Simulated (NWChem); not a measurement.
**the pair C2H5F···GeH2: a chain of runs**

We compute a single-point energy (singlet C2H7FGe, TPSS-D3(BJ)/3-21G), then the energy (singlet C2H5F, TPSS-D3(BJ)/3-21G), then the energy (singlet GeH2, TPSS-D3(BJ)/3-21G), then the energy (singlet C2H5F, TPSS-D3(BJ)/3-21G), then a single-point energy (singlet GeH2, TPSS-D3(BJ)/3-21G) of C2H7FGe and its partners. 

The results are computed with NWChem 7.3.0.

### 1 The system as given

The species is C2H7FGe (11 atoms), meant as a singlet with charge 0. The two molecules were placed rigidly side by side, at 1 times their contact distance; the pair isn't optimised.

Bond lengths: C1–C2 1.504 Å, C2–F3 1.386 Å, C1–H4 1.093 Å, C1–H5 1.092 Å, C1–H6 1.091 Å, C2–H7 1.094 Å, C2–H8 1.094 Å, Ge9–H10 1.595 Å, Ge9–H11 1.594 Å. Some angles: C1–C2–F3 110.1°, C1–C2–H7 111.6°, C1–C2–H8 111.6°, F3–C2–H7 107.4°, F3–C2–H8 107.4°, C2–C1–H4 109.9°, C2–C1–H5 110.8°, C2–C1–H6 110.8°, H7–C2–H8 108.6°, H4–C1–H5 108.4°.

### 2 A single-point energy at TPSS-D3(BJ)/3-21G (run 1)

m1.nw

```
start m1
title "C2H7FGe"
memory total 2200 mb
geometry noautosym nocenter noautoz
 C     -0.443210     0.574050    -0.257620
 C      0.366890    -0.591950     0.237480
 F      1.651790    -0.179250     0.553470
 H     -1.455410     0.244550    -0.505620
 H      0.007090     1.005650    -1.153430
 H     -0.511810     1.350150     0.506780
 H      0.452490    -1.374350    -0.522830
 H     -0.067810    -1.028850     1.141780
 Ge    -3.667850    -0.456750     2.195400
 H     -2.418690    -1.244380     1.593920
 H     -4.351730    -1.832050     2.623300
end
basis spherical bse
 C library 3-21G
 F library 3-21G
 H library 3-21G
 Ge library 3-21G
end
dft
 xc xtpss03 ctpss03
 disp vdw 4
 grid fine
 convergence energy 1e-08
 maxiter 100
 mulliken
 noprint "final vectors analysis"
end
task dft energy
```

Launch:

```
$ nwchem m1.nw > m1.out
```

Standard output:

```text
[...]
          Wavefunction type:  closed shell.
          No. of atoms     :    11
          No. of electrons :    60
[...]
          Charge           :     0
          Spin multiplicity:     1
[...]
          AO basis - number of functions:    63
[...]
              XC Information
              --------------
                  TPSS metaGGA Exchange Functional  1.000
             TPSS03 metaGGA Correlation Functional  1.000
[...]
 d= 0,ls=0.0,diis     1  -2246.0430893088 -2.45D+03  2.13D-02  5.51D-01     1.0
[...]
 d= 0,ls=0.0,diis    10  -2246.1124309061 -9.14D-10  3.23D-07  5.40D-10     8.0
         Total DFT energy =    -2246.112430906128
      One electron energy =    -3530.926595024606
           Coulomb energy =     1186.095200099089
    Exchange-Corr. energy =     -102.842532049122
 Nuclear repulsion energy =      201.568974914830
    Dispersion correction =       -0.007478846320
[...]
      Total Density - Mulliken Population Analysis
     ---------------------------------------------
    Atom       Charge   Shell Charges
 -----------   ------   -------------------------------------------------------
    1 C    6     6.63   1.99  0.37  1.69  1.13  1.45
    2 C    6     6.08   1.99  0.39  1.61  0.99  1.10
    3 F    9     9.30   1.98  0.45  2.48  1.55  2.83
    4 H    1     0.80   0.48  0.33
    5 H    1     0.79   0.48  0.31
    6 H    1     0.78   0.48  0.31
    7 H    1     0.81   0.49  0.32
    8 H    1     0.80   0.49  0.31
    9 Ge  32    31.65   2.00  2.00  5.99  2.00  5.93  1.00  1.18  0.86  0.71  9.98
   10 H    1     1.18   0.42  0.76
[...]
```

Run time: 8.7 s. Hardware: 1 thread of Intel Xeon 6975P-C (Granite Rapids), shared host; peak memory 0.12 GiB.

### 3 C2H5F: the energy at TPSS-D3(BJ)/3-21G (run 2)

struct.nw

```
start struct
title "C2H5F"
memory stack 880 mb heap 220 mb global 1100 mb
charge 0

geometry units au noautosym nocenter noautoz
   C     -0.83754552     1.08479728    -0.48683124
   C      0.69332162    -1.11862338     0.44877216
   F      3.12143072    -0.33873341     1.04590672
   H     -2.75032630     0.46213252    -0.95548332
   H      0.01339816     1.90040308    -2.17966680
   H     -0.96718073     2.55141373     0.95767541
   H      0.85508217    -2.59714510    -0.98800551
   H     -0.12814233    -1.94424472     2.15765149
end

basis spherical bse
   * library 3-21G
end

dft
   xc xtpss03 ctpss03
   disp vdw 4
   grid fine
   convergence energy 1e-08
   maxiter 100
   mulliken
   print low
end

task dft energy
```

Launch:

```
$ nwchem struct.nw > struct.out
```

Standard output:

```text
[...]
 d= 0,ls=0.0,diis     1   -178.0459364303 -2.57D+02  3.48D-02  4.80D-01     0.4
[...]
 d= 0,ls=0.0,diis    10   -178.1047269162 -4.17D-10  4.08D-07  3.16D-10     3.3
         Total DFT energy =     -178.104726916202
      One electron energy =     -401.155723553848
           Coulomb energy =      166.812010202378
    Exchange-Corr. energy =      -23.172783609141
 Nuclear repulsion energy =       79.415968525760
    Dispersion correction =       -0.004198481351
[...]
      Total Density - Mulliken Population Analysis
     ---------------------------------------------
    Atom       Charge   Shell Charges
 -----------   ------   -------------------------------------------------------
    1 C    6     6.63   1.99  0.37  1.69  1.13  1.45
    2 C    6     6.07   1.99  0.39  1.61  0.98  1.10
    3 F    9     9.30   1.98  0.45  2.48  1.55  2.83
    4 H    1     0.80   0.48  0.33
    5 H    1     0.78   0.48  0.31
    6 H    1     0.78   0.48  0.31
    7 H    1     0.81   0.49  0.32
    8 H    1     0.81   0.49  0.32
[...]
```

Wall time 3.9 s (1 thread of Intel Xeon 6975P-C (Granite Rapids), shared host); peak memory 0.12 GiB.

### 4 GeH2: the energy at TPSS-D3(BJ)/3-21G (run 3)

sp.nw

```
START sp
TITLE "GeH2"
memory total 2200 mb

GEOMETRY units angstroms noautosym nocenter noautoz
  Ge      -3.667850      -0.456750       2.195400
  H       -2.418690      -1.244380       1.593920
  H       -4.351730      -1.832050       2.623300
END

BASIS spherical bse
  Ge library 3-21G
  H library 3-21G
END

DFT
  xc xtpss03 ctpss03
  mult 1
  disp vdw 4
  grid fine
  convergence energy 1e-08
  maxiter 100
  mulliken
  print low
END

TASK dft energy
```

Launch:

```
$ nwchem sp.nw > sp.out
```

Standard output:

```text
[...]
 d= 0,ls=0.0,diis     1  -2067.9939961055 -2.09D+03  1.59D-02  7.44D-02     0.2
[...]
 d= 0,ls=0.0,diis     7  -2068.0051084551 -1.00D-11  7.15D-08  5.05D-13     1.1
         Total DFT energy =    -2068.005108455093
      One electron energy =    -2928.546864040192
           Coulomb energy =      918.737268993010
    Exchange-Corr. energy =      -79.668020797008
 Nuclear repulsion energy =       21.473643653992
    Dispersion correction =       -0.001136264894
[...]
      Total Density - Mulliken Population Analysis
     ---------------------------------------------
    Atom       Charge   Shell Charges
 -----------   ------   -------------------------------------------------------
    1 Ge  32    31.67   2.00  2.00  5.99  2.00  5.93  1.00  1.18  0.86  0.73  9.98
    2 H    1     1.17   0.42  0.75
    3 H    1     1.17   0.42  0.75
[...]
```

Wall time 1.6 s (1 thread of Intel Xeon 6975P-C (Granite Rapids), shared host); peak memory 0.11 GiB.

### 5 C2H5F among ghost functions: the energy at TPSS-D3(BJ)/3-21G (with ghost functions) (run 4)

c2h5f.nw

```
start c2h5f
title "C2H5F"
memory 2200 mb
geometry units bohr noautosym nocenter noautoz
  C     -0.83754552     1.08479728    -0.48683124
  C      0.69332162    -1.11862338     0.44877216
  F      3.12143072    -0.33873341     1.04590672
  H     -2.75032630     0.46213252    -0.95548332
  H      0.01339816     1.90040308    -2.17966680
  H     -0.96718073     2.55141373     0.95767541
  H      0.85508217    -2.59714510    -0.98800551
  H     -0.12814233    -1.94424472     2.15765149
  bqGe    -6.931232    -0.863132     4.148705
  bqH     -4.570662    -2.351537     3.012072
  bqH     -8.223578    -3.462073     4.957319
end
basis spherical bse
  C library 3-21G
  F library 3-21G
  H library 3-21G
  bqGe library Ge 3-21G
  bqH library H 3-21G
end
dft
  xc xtpss03 ctpss03
  mult 1
  disp vdw 4
  grid fine
  convergence energy 1e-08
  maxiter 100
  mulliken
  noprint "final vectors analysis"
end
task dft energy
```

Launch:

```
$ nwchem c2h5f.nw > c2h5f.out
```

Standard output:

```text
[...]
          Wavefunction type:  closed shell.
          No. of atoms     :    11
          No. of electrons :    26
[...]
          Charge           :     0
          Spin multiplicity:     1
[...]
          AO basis - number of functions:    63
[...]
              XC Information
              --------------
                  TPSS metaGGA Exchange Functional  1.000
             TPSS03 metaGGA Correlation Functional  1.000
[...]
 d= 0,ls=0.0,diis     1   -178.0463834915 -2.57D+02  2.04D-02  4.80D-01     0.9
[...]
 d= 0,ls=0.0,diis    10   -178.1052441027 -4.24D-10  2.42D-07  3.23D-10     8.1
         Total DFT energy =     -178.105244102704
      One electron energy =     -401.143011413881
           Coulomb energy =      166.797043043356
    Exchange-Corr. energy =      -23.171045776588
 Nuclear repulsion energy =       79.415968525760
    Dispersion correction =       -0.004198481351
[...]
      Total Density - Mulliken Population Analysis
     ---------------------------------------------
    Atom       Charge   Shell Charges
 -----------   ------   -------------------------------------------------------
    1 C    6     6.63   1.99  0.37  1.69  1.13  1.45
    2 C    6     6.08   1.99  0.39  1.61  0.99  1.10
    3 F    9     9.30   1.98  0.45  2.48  1.55  2.83
    4 H    1     0.80   0.48  0.32
    5 H    1     0.78   0.48  0.31
    6 H    1     0.78   0.48  0.31
    7 H    1     0.81   0.49  0.32
    8 H    1     0.81   0.49  0.31
    9 X    0     0.01  -0.00 -0.00 -0.00 -0.00  0.00 -0.00 -0.00  0.00  0.00 -0.00
   10 X    0     0.00  -0.00  0.00
[...]
```

It took 8.7 s on 1 thread of Intel Xeon 6975P-C (Granite Rapids), shared host; peak memory 0.12 GiB.

### 6 GeH2 among ghost functions: a single-point energy at TPSS-D3(BJ)/3-21G (with ghost functions) (run 5)

job.nw

```
START job
TITLE "GeH2 energy"
memory 2200 mb

GEOMETRY noautosym nocenter noautoz
  Ge      -3.667850      -0.456750       2.195400
  H       -2.418690      -1.244380       1.593920
  H       -4.351730      -1.832050       2.623300
  bqC     -0.443210     0.574050    -0.257620
  bqC      0.366890    -0.591950     0.237480
  bqF      1.651790    -0.179250     0.553470
  bqH     -1.455410     0.244550    -0.505620
  bqH      0.007090     1.005650    -1.153430
  bqH     -0.511810     1.350150     0.506780
  bqH      0.452490    -1.374350    -0.522830
  bqH     -0.067810    -1.028850     1.141780
END

BASIS spherical bse
  Ge library 3-21G
  H library 3-21G
  bqC library C 3-21G
  bqF library F 3-21G
  bqH library H 3-21G
END

DFT
  xc xtpss03 ctpss03
  disp vdw 4
  grid fine
  convergence energy 1e-08
  iterations 100
  mulliken
  print low
END

TASK dft energy
```

Launch:

```
$ nwchem job.nw > job.out
```

Standard output:

```text
[...]
 d= 0,ls=0.0,diis     1  -2067.9946775462 -2.09D+03  6.61D-03  7.50D-02     1.0
[...]
 d= 0,ls=0.0,diis     7  -2068.0058561731 -1.00D-11  1.26D-07  1.33D-11     5.7
         Total DFT energy =    -2068.005856173130
      One electron energy =    -2928.522618430225
           Coulomb energy =      918.710773990204
    Exchange-Corr. energy =      -79.666519122206
 Nuclear repulsion energy =       21.473643653992
    Dispersion correction =       -0.001136264894
[...]
      Total Density - Mulliken Population Analysis
     ---------------------------------------------
    Atom       Charge   Shell Charges
 -----------   ------   -------------------------------------------------------
    1 Ge  32    31.66   2.00  2.00  5.99  2.00  5.93  1.00  1.19  0.86  0.72  9.98
    2 H    1     1.17   0.42  0.75
    3 H    1     1.17   0.42  0.75
    4 X    0    -0.00   0.00  0.00 -0.00 -0.00  0.00
    5 X    0     0.00  -0.00 -0.00 -0.00 -0.00  0.00
    6 X    0     0.00  -0.00 -0.00 -0.00  0.00  0.00
    7 X    0     0.00  -0.00  0.00
    8 X    0     0.00   0.00  0.00
    9 X    0     0.00  -0.00  0.00
   10 X    0     0.00  -0.00  0.00
[...]
```

It took 6.3 s on 1 thread of Intel Xeon 6975P-C (Granite Rapids), shared host; peak memory 0.12 GiB.

### 7 Outcome

| quantity | value |
| --- | --- |
| run 1, TPSS-D3(BJ)/3-21G: total energy | -2246.11243 Eh |
| run 1, TPSS-D3(BJ)/3-21G: dipole moment | 1.74 D |
| run 1, TPSS-D3(BJ)/3-21G: dispersion energy | -19.64 kJ/mol |
| C2H5F: total energy | -178.10473 Eh |
| C2H5F: dispersion energy | -11.02 kJ/mol |
| GeH2: total energy | -2068.00511 Eh |
| GeH2: dispersion energy | -2.98 kJ/mol |
| C2H5F among ghost functions: total energy | -178.10524 Eh |
| C2H5F among ghost functions: dipole moment | 1.62 D |
| C2H5F among ghost functions: dispersion energy | -11.02 kJ/mol |
| GeH2 among ghost functions: total energy | -2068.00586 Eh |
| GeH2 among ghost functions: dispersion energy | -2.98 kJ/mol |
| interaction energy of the rigid parts C2H5F and GeH2 (parts in their own basis; closest atoms 2.40 Å apart) | -0.071 eV |
| interaction energy of the rigid parts C2H5F and GeH2 (parts in the whole basis, counterpoise; closest atoms 2.40 Å apart) | -0.036 eV |

What this shows: The interaction energy of the rigid parts C2H5F and GeH2 (parts in their own basis; closest atoms 2.40 Å apart) is −0.07 eV (−1.6 kcal/mol): the parts attract. Without counterpoise this holds the superposition error of the basis. The interaction energy of the rigid parts C2H5F and GeH2 (parts in the whole basis, counterpoise; closest atoms 2.40 Å apart) is −0.04 eV (−0.8 kcal/mol): the parts attract. The basis-set superposition error is 3.3 kJ/mol. Mulliken charges (run 1, TPSS-D3(BJ)/3-21G) run from -0.63 on C1 to +0.35 on Ge9; they depend strongly on the basis.
